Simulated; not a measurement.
# CdMo7: a trial structure relaxed

Aim: relax a trial structure of CdMo7 and see where it ends.

Computed with an electronic-structure code (DFT PBE, scalar-relativistic, plane waves, PAW, unless a step's input says otherwise).

## 1. The system as given

Symmetry: Fm-3m, No. 225, cubic system. The conventional cell has a = 8.265 Å, b = 8.265 Å, c = 8.265 Å, α = 90.00°, β = 90.00°, γ = 90.00°. Around Cd (site symmetry m-3m) lie 12 Mo at 2.92 Å. Around Mo (site symmetry m-3m) lie 12 Mo at 2.92 Å. Around Mo (site symmetry mmm) lie 2 Cd at 2.92 Å and 10 Mo at 2.92 Å.

Structure file:

```xyz
8
Lattice="0.0000 4.1326 4.1326 4.1326 0.0000 4.1326 4.1326 4.1326 0.0000" Properties=species:S:1:pos:R:3 pbc="T T T"
Cd    0.0000    0.0000    0.0000
Mo    4.1326    4.1326    4.1326
Mo    0.0000    2.0663    2.0663
Mo    2.0663    4.1326    2.0663
Mo    4.1326    2.0663    2.0663
Mo    2.0663    0.0000    2.0663
Mo    2.0663    2.0663    4.1326
Mo    2.0663    2.0663    0.0000
```

The cell is invented: species swapped into a database cell of CuPt7 (Fm-3m, No. 225), with Cd on the Cu sites and Mo on the Pt sites. Lengths come from tabulated atomic sizes and are only a guess.

## 2. Probe: one point on a coarse mesh

input.yaml reads:

```yaml
crystal:
  lattice:
    - [0.0, 4.13259487, 4.13259487]
    - [4.13259487, 0.0, 4.13259487]
    - [4.13259487, 4.13259487, 0.0]
  atoms:
    - { symbol: Cd, position: [0.0, 0.0, 0.0] }
    - { symbol: Mo, position: [0.5, 0.5, 0.5] }
    - { symbol: Mo, position: [0.5, 0.0, 0.0] }
    - { symbol: Mo, position: [0.5, 0.0, 0.5] }
    - { symbol: Mo, position: [0.0, 0.5, 0.5] }
    - { symbol: Mo, position: [0.0, 0.5, 0.0] }
    - { symbol: Mo, position: [0.5, 0.5, 0.0] }
    - { symbol: Mo, position: [0.0, 0.0, 0.5] }
basis:
  ecutwfc: 420
kpoints:
  mp_grid: { grid: [4, 4, 4] }
hamiltonian:
  xc: pbe
scf:
  occupations: { method: gaussian, width: 0.1 }
  lower_state_search: "off"
output:
  forces: true
  stress: true
  eigenvalues: true
```

Launch:

```
$ dft run input.yaml --threads 1 --pin off --max-ram 2560MiB --backend cpu --events-out ev --progress --plain --runs-dir out
```

The log of the run (excerpt; [...] marks lines left out):

```text
Warning: RAYON_NUM_THREADS=1 ignored (pool sized by the plan → 1); use --threads N
[...]
Pseudopotentials: kind: paw
Pseudopotential: Cd, paw, valence charge 20, recommended cutoff 420 eV (normal), Cd.paw
Pseudopotential: Mo, paw, valence charge 14, recommended cutoff 420 eV (normal), Mo.paw
Functional definition: PBE
[...]
Crystal: 8 atoms, lattice volume = 141.156 Å³
Basis set: ecut = 420 eV, 2733 PW (Γ), exchange–correlation on 80×80×80 points (8 copies of the dense FFT grid, shifted against one another)
Bands: 71, of which v1, the nominal top of the filled ones, is band 59 counted from 1 (58 counted from 0)
Symmetry: 48 space group operations
Space group: Fm-3m (ITA 225), of the structure as read, at distance tolerance 5.2e-5 Å
[...]
Entropy (-TS):   -0.029603 eV (-3.700 meV/atom)
Fermi energy:    17.999477 eV
[...]
--- Forces (eV/Å), atoms counted from 1 ---
  atom   1  Cd    -0.00000000     0.00000000     0.00000000
  atom   2  Mo     0.00000000     0.00000000    -0.00000000
  atom   3  Mo     0.00000000    -0.00000000    -0.00000000
  atom   4  Mo     0.00000000    -0.00000000     0.00000000
  atom   5  Mo     0.00000000    -0.00000000    -0.00000000
  atom   6  Mo     0.00000000    -0.00000000    -0.00000000
  atom   7  Mo     0.00000000    -0.00000000    -0.00000000
  atom   8  Mo     0.00000000    -0.00000000    -0.00000000
[...]
--- Stress (GPa, compression-positive) ---
      -15.453199       0.000000      -0.000000
        0.000000     -15.453199       0.000000
       -0.000000      -0.000000     -15.453199
  P = ⅓ Tr σ = -15.4532 GPa (-154.532 kbar)
--- Band table (eV; the first three rows and the last of 8) ---
[...]
```

Wall time 8.5 s (1 thread of Intel Xeon at 2.50GHz (Skylake/Cascade Lake), shared host); peak memory 0.45 GiB.

The probe gives pressure -15.5 GPa, largest force 0.00 eV/Å, gap on this mesh none (metal). A cheap, loose relaxation comes first.

(Part 1 of 3 ends here.)
